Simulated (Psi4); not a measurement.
**GaH3Cl− ([GaClH3]-): B3LYP/pcseg-2 (sweep point 10)**

Aim: the vertical ionisation energy of GaH3Cl− ([GaClH3]-) at B3LYP/pcseg-2 (sweep point 10), from 2 runs. 

Program for the calculation: Psi4 1.11.

## 1. Starting point

The species is GaH3Cl− (5 atoms), meant as a singlet with charge -1. As SMILES, `[H][Ga-]([H])([H])[Cl]`. Geometry: a GFN2-xTB relaxation, a rough one for these elements and not checked as a minimum.

Bond lengths: Ga1–Cl2 2.091 Å, Ga1–H3 1.572 Å, Ga1–H4 1.573 Å, Ga1–H5 1.572 Å. Angles: Cl2–Ga1–H3 109.8°, Cl2–Ga1–H4 109.1°, Cl2–Ga1–H5 109.3°, H3–Ga1–H4 109.5°, H3–Ga1–H5 109.7°, H4–Ga1–H5 109.4°.

## 2. The energy at B3LYP/pcseg-2 (sweep point 10)

Input file clgah3.inp:

```
memory 1.6 GB

molecule mol {
  -1 1
  Ga     0.00519675    -0.00175745    -0.19768425
  Cl     0.01424853    -0.03369382     3.75303388
  H      2.79834424     0.02254443    -1.21072863
  H     -1.41455449     2.43217201    -1.14732832
  H     -1.40321613    -2.41926518    -1.19729268
  units au
  symmetry c1
}

set {
  puream true
  scf_type pk
  dft_radial_points 99
  dft_spherical_points 590
}

e_tot = energy("b3lyp/pcseg-2")
print_variables()
```

Launch:

```sh
$ psi4 clgah3.inp clgah3.out -n 1
```

clgah3.out:

```text
[...]
  Running in c1 symmetry.
[...]
  Nuclear repulsion =  174.280749125555189
[...]
  Multiplicity = 1
[...]
  Nalpha       = 26
  Nbeta        = 26
[...]
    Number of basis functions: 119
[...]
   @RKS iter   1: -2385.12706671843125   -1.32920e+00   2.02960e-02 DIIS/ADIIS
[...]
   @RKS iter   9: -2387.08287047878139   -7.73339e-08   4.58699e-07 DIIS
[...]
    Orbital Energies [Eh]
    ---------------------
    Doubly Occupied:
       1A   -372.208912     2A   -101.282371     3A    -45.608101
       4A    -40.355161     5A    -40.354523     6A    -40.354514
       7A     -9.231277     8A     -6.988984     9A     -6.985623
      10A     -6.985616    11A     -5.255526    12A     -3.541444
      13A     -3.537995    14A     -3.537984    15A     -0.634586
      16A     -0.598756    17A     -0.598735    18A     -0.593456
      19A     -0.593428    20A     -0.572784    21A     -0.264728
      22A     -0.144461    23A     -0.142308    24A     -0.142219
      25A     -0.076689    26A     -0.076092
[...]
  @RKS Final Energy: -2387.08287047878139
   => Energetics <=
    Nuclear Repulsion Energy =            174.2807491255551895
    One-Electron Energy =               -3681.9085381724366925
    Two-Electron Energy =                1204.9072131821194489
    DFT Exchange-Correlation Energy =     -84.3622946140201009
    Empirical Dispersion Energy =           0.0000000000000000
    VV10 Nonlocal Energy =                  0.0000000000000000
    Total Energy =                      -2387.0828704787818424
[...]
 Multipole Moments:
 ------------------------------------------------------------------------------------
     Multipole            Electronic (a.u.)      Nuclear  (a.u.)        Total (a.u.)
 ------------------------------------------------------------------------------------
 L = 1.  Multiply by 2.5417464519 to convert [e a0] to [Debye]
 Dipole X            :          0.0257551           -0.0152881            0.0104669
 Dipole Y            :         -0.0200422            0.0109330           -0.0091093
 Dipole Z            :          0.6300844           -0.2747621            0.3553223
 Magnitude           :                                                    0.3555931
[...]
```

It took 11 s on 1 thread of Intel Xeon 6975P-C (Granite Rapids), shared host; peak memory 0.8 GiB.

## 3. Doublet neutral GaH3Cl, same level

Input file input.in:

```
memory 1600 MB

molecule m {
  0 2
  Ga     0.00519675    -0.00175745    -0.19768425
  Cl     0.01424853    -0.03369382     3.75303388
  H      2.79834424     0.02254443    -1.21072863
  H     -1.41455449     2.43217201    -1.14732832
  H     -1.40321613    -2.41926518    -1.19729268
  units au
  symmetry c1
}

set reference uks
set puream true
set scf_type pk
set dft_radial_points 99
set dft_spherical_points 590
set maxiter 150

e_tot, wfn = energy('b3lyp/pcseg-2', return_wfn=True)
```

Launch:

```sh
$ psi4 -i input.in -o input.out -n 1
```

input.out:

```text
[...]
  Running in c1 symmetry.
[...]
  Nuclear repulsion =  174.280749125555189
[...]
  Multiplicity = 2
[...]
  Nalpha       = 26
  Nbeta        = 25
[...]
    Number of basis functions: 119
[...]
   @UKS iter   1: -2384.96623143902843   -1.16836e+00   2.02850e-02 DIIS/ADIIS
[...]
   @UKS iter  19: -2386.92168372347032   -1.69243e-07   1.07186e-07 DIIS
[...]
   @S^2 Observed:                7.584774069E-01
[...]
    Orbital Energies [Eh]
    ---------------------
    Alpha Occupied:
       1A   -372.457674     2A   -101.524634     3A    -45.857194
       4A    -40.605208     5A    -40.603493     6A    -40.602806
       7A     -9.470999     8A     -7.230640     9A     -7.227339
      10A     -7.223433    11A     -5.503621    12A     -3.790519
      13A     -3.787264    14A     -3.783802    15A     -0.874205
      16A     -0.850719    17A     -0.844951    18A     -0.841994
      19A     -0.840502    20A     -0.812781    21A     -0.514092
      22A     -0.396434    23A     -0.373617    24A     -0.364216
      25A     -0.337858    26A     -0.304599
    Alpha Virtual:
[...]
  @UKS Final Energy: -2386.92168372347032
   => Energetics <=
    Nuclear Repulsion Energy =            174.2807491255551895
    One-Electron Energy =               -3669.5338049640104146
    Two-Electron Energy =                1192.4523585999911575
    DFT Exchange-Correlation Energy =     -84.1209864850060995
    Empirical Dispersion Energy =           0.0000000000000000
    VV10 Nonlocal Energy =                  0.0000000000000000
    Total Energy =                      -2386.9216837234698687
[...]
 Multipole Moments:
 ------------------------------------------------------------------------------------
     Multipole            Electronic (a.u.)      Nuclear  (a.u.)        Total (a.u.)
 ------------------------------------------------------------------------------------
 L = 1.  Multiply by 2.5417464519 to convert [e a0] to [Debye]
 Dipole X            :         -0.2032002           -0.0152881           -0.2184883
 Dipole Y            :          0.3093966            0.0109330            0.3203296
 Dipole Z            :         -0.0560219           -0.2747621           -0.3307840
 Magnitude           :                                                    0.5096726
[...]
```

Run time: 27 s. Hardware: 1 thread of Intel Xeon 6975P-C (Granite Rapids), shared host; peak memory 0.8 GiB.

## 4. Summary of results

At B3LYP/pcseg-2 (sweep point 10):

```
                                                              quantity           value
                                         singlet GaH3Cl−: total energy  -2387.08287 Eh
                                          singlet GaH3Cl−: HOMO energy        -2.07 eV
                                          singlet GaH3Cl−: LUMO energy         4.93 eV
singlet GaH3Cl−: HOMO–LUMO gap (to an unbound level, set by the basis)         7.00 eV
                                  doublet neutral GaH3Cl: total energy  -2386.92168 Eh
                                 doublet neutral GaH3Cl: dipole moment          1.30 D
            doublet neutral GaH3Cl: HOMO energy (highest over α and β)        -7.81 eV
             doublet neutral GaH3Cl: LUMO energy (lowest over α and β)        -6.71 eV
                                          doublet neutral GaH3Cl: ⟨S²⟩           0.758
                   vertical detachment energy (to the doublet neutral)        4.386 eV
```

What this shows: The vertical ionisation energy comes to 4.39 eV (101 kcal/mol). −ε(HOMO) before ionisation, 2.07 eV, is 2.32 eV below this ionisation energy.
